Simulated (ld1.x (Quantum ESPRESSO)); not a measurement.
# Fluorine: generating and testing an ultrasoft potential

Aim: build the potential from the settings below, then test how well it stands in for the atom: other configurations, scattering, ghost states and the plane-wave cutoff that it needs.

Method: ld1.x (Quantum ESPRESSO) 7.5, PBE, scalar-relativistic.

## Step 1: Starting point

The settings as typed:

- element: fluorine (F, Z = 9)
- type: ultrasoft
- frozen core: [He]
- valence charge: 7
- reference configuration: 2s1.5 2p5.5
- partial waves: 2s (bound): rcut 0.60, rcutus 0.70 bohr; 2s channel at -1.31 Ry: rcut 0.60, rcutus 0.70 bohr; 2p (bound): rcut 0.85, rcutus 1.00 bohr; 2p channel at -0.4 Ry: rcut 0.85, rcutus 1.00 bohr
- local potential: all-electron potential smoothed inside 0.60 bohr (lloc = -2)
- core correction: Bessel-smoothed model core inside 0.60 bohr
- augmentation charge: PSQ, inside the norm-conserving radii

## Step 2: Generation

File F.in:

```
 &input
   title='F', zed=9., rel=1, dft='PBE', iswitch=3,
   config='[He] 2s1.5 2p5.5',
   nld=2, rlderiv=1.10, eminld=-4.0, emaxld=5.0, deld=0.02
 /
 &inputp
   pseudotype=3, tm=.true., lloc=-2, rcloc=0.60,
   nlcc=.true., new_core_ps=.true., rcore=0.60,
   which_augfun='PSQ', rmatch_augfun_nc=.true.,
   file_pseudopw='F.UPF', file_wfcaegen='ae.wfc', file_wfcncgen='nc.wfc', file_beta='beta', file_chi='chi', file_wfcusgen='us.wfc'
 /
4
2S  1  0   1.50   0.00  0.60  0.70  0.0
2S  1  0   0.00  -1.31  0.60  0.70  0.0
2P  2  1   5.50   0.00  0.85  1.00  0.0
2P  2  1   0.00  -0.40  0.85  1.00  0.0
 &test
   configts(1)='2s1.5 2p5.5'
 /
```

Launch:

```
$ ld1.x < F.in > F.out
```

The output, F.out (without the banner and most projector matrices):

```text
     Program LD1 v.7.5
     --------------------------- All-electron run ----------------------------

     F
     scalar relativistic calculation

     atomic number is  9.00
     dft =PBE   lsd =0 sic =0 latt =0  beta=0.20 tr2=1.0E-14
     Exchange-correlation= PBE
                           (   1   4   3   4   0   0   0)
     mesh =1105 r(mesh) =  99.76081 a.u. xmin = -7.00 dx = 0.01250
     1 Ry =  13.60569312 eV, c = 137.03599908

     n l     nl                  e(Ry)          e(Ha)          e(eV)
     1 0     1S 1( 2.00)       -48.7805       -24.3902      -663.6924
     2 0     2S 1( 1.50)        -2.2154        -1.1077       -30.1423
     2 1     2P 1( 5.50)        -0.8327        -0.4163       -11.3289

     final scf error:  6.8E-15 reached in  29 iterations

     Etot =    -198.798408 Ry,     -99.399204 Ha,   -2704.790129 eV

     Ekin =     198.629954 Ry,      99.314977 Ha,    2702.498196 eV
     Encl =    -476.236481 Ry,    -238.118240 Ha,   -6479.527414 eV
     Eh   =      99.157259 Ry,      49.578629 Ha,    1349.103235 eV
     Exc  =     -20.349139 Ry,     -10.174570 Ha,    -276.864145 eV

     normalization and overlap integrals

     s(1S/1S) =  1.000000  <r> =   0.1763  <r2> =    0.0420  r(max) =   0.1139
     s(2S/2S) =  1.000000  <r> =   1.0029  <r2> =    1.2262  r(max) =   0.7617
     s(2P/2P) =  1.000000  <r> =   1.1024  <r2> =    1.6282  r(max) =   0.7066

     ------------------------ End of All-electron run ------------------------

     --------------------- Generating US pseudopotential ---------------------

      Generating local potential from pseudized AE potential:
      Matching radius rcloc =   0.6000
      Enforcing V''(0)=0 (lloc=-2)

      Local pseudo, rcloc= 0.593 Estimated cut-off energy=    83.56 Ry

      Computing core charge for nlcc:

       r > 0.60 : true rho core
      Core charge pseudized with two Bessel functions
      Integrated core pseudo-charge :   0.23
      Wfc-us  2S rcutus= 0.707  Estimated cut-off energy=    87.36 Ry
      Wfc-us  2S rcutus= 0.707  Estimated cut-off energy=    88.78 Ry
      Wfc-us  2P rcutus= 1.003  Estimated cut-off energy=    76.52 Ry
      Wfc-us  2P rcutus= 1.003  Estimated cut-off energy=    77.97 Ry

     Q pseudized with Bessel functions
     Expected ecutrho=     534.9465 due to l1=  0   l2=  1

     ------------------- End of pseudopotential generation -------------------

     [... the all-electron block is printed once more ...]


     Computing logarithmic derivative in   1.10136
     Computing logarithmic derivative in   1.10136
     Computing the partial wave expansion
     R is outside the sphere for l=    0 j= 0.00
     R is outside the sphere for l=    0 j= 0.00
     R is outside the sphere for l=    1 j= 0.00
     R is outside the sphere for l=    1 j= 0.00

     ---------------------- Testing the pseudopotential ----------------------

     F
     scalar relativistic calculation

     atomic number is  9.00   valence charge is  7.00
     dft =PBE   lsd =0 sic =0 latt =0  beta=0.20 tr2=1.0E-14
     mesh =1105 r(mesh) =  99.76081 xmin = -7.00 dx = 0.01250

     n l     nl             e AE (Ry)        e PS (Ry)    De AE-PS (Ry)
     1 0     2S   1( 1.50)       -2.21542       -2.21548        0.00006
     2 1     2P   1( 5.50)       -0.83266       -0.83267        0.00001

     eps = 9.1E-15  iter =  9

     Etot =    -198.798408 Ry,     -99.399204 Ha,   -2704.790129 eV
     Etotps =   -50.320300 Ry,     -25.160150 Ha,    -684.642555 eV

     Ekin =      28.997903 Ry,      14.498951 Ha,     394.536564 eV
     Encl =    -126.003411 Ry,     -63.001705 Ha,   -1714.363739 eV
     Ehrt =      44.811772 Ry,      22.405886 Ha,     609.695222 eV
     Ecxc =     -10.965721 Ry,      -5.482861 Ha,    -149.196240 eV
     (Ecc =      -0.336065 Ry,      -0.168032 Ha,      -4.572391 eV)
     Epseu=      12.839158 Ry,       6.419579 Ha,     174.685639 eV

     ---------------------- End of pseudopotential test ----------------------
```

It took 1 s on 1 thread of Neoverse-V1, shared host. (Generation and the later configuration tests together.)

Partial waves on a coarse radial grid (AE all-electron, PS pseudo):

```csv
r (bohr),2p AE,2p PS
0.050,0.0429,0.0123
0.100,0.1388,0.0483
0.150,0.2552,0.1059
0.200,0.3740,0.1813
0.250,0.4852,0.2699
0.300,0.5841,0.3665
0.350,0.6686,0.4656
0.400,0.7386,0.5619
0.450,0.7948,0.6507
0.500,0.8381,0.7283
0.550,0.8695,0.7921
0.600,0.8905,0.8407
0.650,0.9024,0.8740
0.700,0.9068,0.8932
0.750,0.9047,0.8999
0.800,0.8973,0.8968
0.850,0.8856,0.8863
0.900,0.8704,0.8710
0.950,0.8526,0.8527
1.000,0.8326,0.8326
1.050,0.8110,0.8110
1.100,0.7883,0.7883
1.150,0.7647,0.7647
1.200,0.7407,0.7407
1.250,0.7164,0.7164
1.300,0.6921,0.6921
```

## Step 3: Transferability test

File F.test.in:

```
 &input
   title='F', zed=9., rel=1, dft='PBE', iswitch=2,
   config='[He] 2s1.5 2p5.5'
 /
 &test
   file_pseudo='F.UPF', nconf=8,
   configts(1)='2s1.5 2p5.5',
   configts(2)='2s2 2p5',
   configts(3)='2s2 2p4',
   configts(4)='2s2 2p3',
   configts(5)='2s2 2p2',
   configts(6)='2s2 2p5.3',
   configts(7)='2s2 2p4.5',
   configts(8)='2s1 2p6'
 /
```

Launch:

```
$ ld1.x < F.test.in > F.test.out
```

F.test.out, the pseudopotential blocks:

```text
     ---------------------- Testing the pseudopotential ----------------------

     F
     scalar relativistic calculation

     atomic number is  9.00   valence charge is  7.00
     dft =PBE   lsd =0 sic =0 latt =0  beta=0.20 tr2=1.0E-14
     mesh =1105 r(mesh) =  99.76081 xmin = -7.00 dx = 0.01250

     n l     nl             e AE (Ry)        e PS (Ry)    De AE-PS (Ry)
     1 0     2S   1( 1.50)       -2.21542       -2.21548        0.00006
     2 1     2P   1( 5.50)       -0.83266       -0.83267        0.00001

     eps = 9.0E-15  iter =  9

     Etot =    -198.798408 Ry,     -99.399204 Ha,   -2704.790129 eV
     Etotps =   -50.320300 Ry,     -25.160150 Ha,    -684.642555 eV

     Ekin =      28.997903 Ry,      14.498951 Ha,     394.536564 eV
     Encl =    -126.003411 Ry,     -63.001705 Ha,   -1714.363739 eV
     Ehrt =      44.811772 Ry,      22.405886 Ha,     609.695222 eV
     Ecxc =     -10.965721 Ry,      -5.482861 Ha,    -149.196240 eV
     (Ecc =      -0.336065 Ry,      -0.168032 Ha,      -4.572391 eV)
     Epseu=      12.839158 Ry,       6.419579 Ha,     174.685639 eV

     ---------------------- End of pseudopotential test ----------------------

     ---------------------- Testing the pseudopotential ----------------------

     F
     [...]
     n l     nl             e AE (Ry)        e PS (Ry)    De AE-PS (Ry)
     1 0     2S   1( 2.00)       -2.19758       -2.15598       -0.04160  !
     2 1     2P   1( 5.00)       -0.81670       -0.84278        0.02608  !

     eps = 7.6E-15  iter = 26

     Etot =    -199.489330 Ry,     -99.744665 Ha,   -2714.190600 eV
     Etotps =   -50.805209 Ry,     -25.402605 Ha,    -691.240084 eV
     dEtot_ae =      -0.690922 Ry
     dEtot_ps =      -0.484909 Ry,   Delta E=      -0.206012 Ry

     [...]
     ---------------------- End of pseudopotential test ----------------------

     ---------------------- Testing the pseudopotential ----------------------

     F
     [...]
     n l     nl             e AE (Ry)        e PS (Ry)    De AE-PS (Ry)
     1 0     2S   1( 2.00)       -3.48292       -3.49457        0.01165  !
     2 1     2P   1( 4.00)       -2.08065       -2.18239        0.10174  !

     eps = 6.4E-15  iter = 17

     Etot =    -198.064175 Ry,     -99.032088 Ha,   -2694.800384 eV
     Etotps =   -49.318662 Ry,     -24.659331 Ha,    -671.014574 eV
     dEtot_ae =       0.734233 Ry
     dEtot_ps =       1.001638 Ry,   Delta E=      -0.267405 Ry

     [...]
     ---------------------- End of pseudopotential test ----------------------

     ---------------------- Testing the pseudopotential ----------------------

     F
     [...]
     n l     nl             e AE (Ry)        e PS (Ry)    De AE-PS (Ry)
     1 0     2S   1( 2.00)       -4.99731       -5.08081        0.08350  !
     2 1     2P   1( 3.00)       -3.60167       -3.80672        0.20505  !

     eps = 3.0E-15  iter =  9

     Etot =    -195.242940 Ry,     -97.621470 Ha,   -2656.415526 eV
     Etotps =   -46.345399 Ry,     -23.172699 Ha,    -630.561274 eV
     dEtot_ae =       3.555468 Ry
     dEtot_ps =       3.974901 Ry,   Delta E=      -0.419433 Ry

     [...]
     ---------------------- End of pseudopotential test ----------------------

     ---------------------- Testing the pseudopotential ----------------------

     F
     [...]
     n l     nl             e AE (Ry)        e PS (Ry)    De AE-PS (Ry)
     1 0     2S   1( 2.00)       -6.70364       -6.86838        0.16474  !
     2 1     2P   1( 2.00)       -5.34782       -5.66872        0.32090  !

     eps = 4.5E-17  iter =  9

     Etot =    -190.786158 Ry,     -95.393079 Ha,   -2595.777923 eV
     Etotps =   -41.625617 Ry,     -20.812808 Ha,    -566.345368 eV
     dEtot_ae =       8.012249 Ry
     dEtot_ps =       8.694683 Ry,   Delta E=      -0.682433 Ry

     [...]
     ---------------------- End of pseudopotential test ----------------------

     ---------------------- Testing the pseudopotential ----------------------

     F
     [...]
     n l     nl             e AE (Ry)        e PS (Ry)    De AE-PS (Ry)
     1 0     2S   1( 2.00)       -1.86725       -1.87057        0.00332
     2 1     2P   1( 5.30)       -0.49676       -0.49467       -0.00209

     eps = 8.9E-16  iter = 39

     Etot =    -199.685554 Ry,     -99.842777 Ha,   -2716.860368 eV
     Etotps =   -51.208535 Ry,     -25.604267 Ha,    -696.727609 eV
     dEtot_ae =      -0.887146 Ry
     dEtot_ps =      -0.888235 Ry,   Delta E=       0.001089 Ry

     [...]
     ---------------------- End of pseudopotential test ----------------------

     ---------------------- Testing the pseudopotential ----------------------

     F
     [...]
     n l     nl             e AE (Ry)        e PS (Ry)    De AE-PS (Ry)
     1 0     2S   1( 2.00)       -2.80814       -2.79030       -0.01784  !
     2 1     2P   1( 4.50)       -1.41356       -1.47320        0.05964  !

     eps = 9.5E-16  iter = 12

     Etot =    -198.934914 Ry,     -99.467457 Ha,   -2706.647396 eV
     Etotps =   -50.229594 Ry,     -25.114797 Ha,    -683.408435 eV
     dEtot_ae =      -0.136507 Ry
     dEtot_ps =       0.090706 Ry,   Delta E=      -0.227213 Ry

     [...]
     ---------------------- End of pseudopotential test ----------------------
```

1 test gave no usable energy difference (2s1 2p6); the test run stopped with "negative rho".

Excitation and ionisation energies from 2s1.5 2p5.5, with the error of the potential.

| valence configuration | charge | ΔE all-electron (eV) | error AE − PS (meV) |
| --- | --- | --- | --- |
| 2s2 2p5 | 0 | -9.400 | -2803 |
| 2s2 2p4 | +1 | 9.990 | -3638 |
| 2s2 2p3 | +2 | 48.375 | -5707 |
| 2s2 2p2 | +3 | 109.012 | -9285 |
| 2s2 2p5.3 | -0.3 | -12.070 | +15 |
| 2s2 2p4.5 | +0.5 | -1.857 | -3091 |

## Step 4: Does it scatter like the atom?

Taken from the files of the generation run. The phase is arctan(r·u′/u) with u = r·R, unwrapped, with energies in Ry. A pole is an energy at which the radial function vanishes at the test radius. The pseudo phase is shifted by a multiple of π to meet the all-electron one at the reference energy. Levels narrower than the energy grid can be missing from the poles. The last column is the largest difference on the grid between −1 and +1 Ry.

| channel | radius (bohr) | reference (Ry) | poles AE | poles PS | window around the reference with phases within 0.05 rad (Ry) | largest difference near zero (rad) |
| --- | --- | --- | --- | --- | --- | --- |
| s | 1.10 | -2.22 | 2.87 | 2.86 | the whole range | 0.000 |
| p | 1.10 | -0.83 | 3.03 | 3.03 | the whole range | 0.000 |

Phases (rad) along the scan:

```csv
E (Ry),s AE,s PS,p AE,p PS
-4.00,0.382,0.382,0.944,0.944
-3.52,0.111,0.111,0.864,0.864
-3.04,-0.212,-0.212,0.754,0.754
-2.56,-0.532,-0.532,0.597,0.597
-2.08,-0.796,-0.796,0.367,0.366
-1.60,-0.993,-0.993,0.042,0.042
-1.12,-1.136,-1.136,-0.348,-0.348
-0.64,-1.241,-1.241,-0.706,-0.706
-0.16,-1.320,-1.321,-0.973,-0.973
0.32,-1.382,-1.383,-1.156,-1.156
0.80,-1.432,-1.432,-1.284,-1.284
1.28,-1.473,-1.473,-1.376,-1.376
1.76,-1.508,-1.508,-1.446,-1.446
2.24,-1.537,-1.538,-1.501,-1.501
2.72,-1.563,-1.564,-1.546,-1.546
3.20,-1.587,-1.587,-1.584,-1.584
3.68,-1.608,-1.609,-1.617,-1.617
4.16,-1.627,-1.628,-1.646,-1.646
4.64,-1.645,-1.647,-1.673,-1.673
```

## Step 5: Cutoff and ghost test in a Bessel basis

A separate test, outside the generator: the pseudo-atom's Hamiltonian at the reference potential is diagonalised in spherical Bessel functions j_l(qr) that vanish at 20 bohr, with q² up to the cutoff.

All-electron valence levels (Ry): 2s -2.2154, 2p -0.8327. The lowest levels of each channel (Ry) by cutoff; the last column sums, over occupied levels, occupation times the distance from the level at 400 Ry. A positive value at high cutoff is not a bound level.

```csv
cutoff (Ry),s #1,p #1,d #1,f #1,Σ f·Δε (mRy)
8,-2.0274,-0.0248,0.0802,0.1209,4725.2
18,-2.1889,-0.3120,0.0802,0.1209,2903.2
40,-2.2002,-0.7536,0.0802,0.1209,458.0
60,-2.2122,-0.8247,0.0802,0.1209,48.4
80,-2.2148,-0.8322,0.0802,0.1209,3.6
110,-2.2151,-0.8324,0.0802,0.1209,2.1
140,-2.2153,-0.8326,0.0802,0.1209,0.6
180,-2.2154,-0.8326,0.0802,0.1209,0.3
400,-2.2155,-0.8327,0.0802,0.1209,0.0
```

The sum stays within 10 mRy from 80 Ry and within 1 mRy from 140 Ry. The sum leaves out empty levels, which can need more. Ghost test: no level below the all-electron spectrum of its channel (s, p, d, f tested).

## Step 6: Outcome

| quantity | value |
| --- | --- |
| cutoffs for 10 and 1 mRy, occupied levels | 80 Ry and 140 Ry |
| bound ghosts | none found |
| largest test error (AE − PS) | -9285 meV, for 2s2 2p2 (1 test unsolved) |
| largest phase difference near zero energy, channels read | 0.000 rad |
| lowest eigenvalue of the overlap (Bessel basis) | 0.548 (s) |
| density cutoff estimated by the generator | 535 Ry |

By total energies transferability is poor: the largest error is 9285 meV on 109.0 eV, for 2s2 2p2. That test lies far up in energy; among those under 40 eV, nearer to bonding, the largest error is 3638 meV. It counts as hard, with 80 Ry needed at the looser tolerance. The Bessel-basis test finds no level below the valence levels. Near zero energy the phases of the channels with partial waves agree within 0.001 rad.
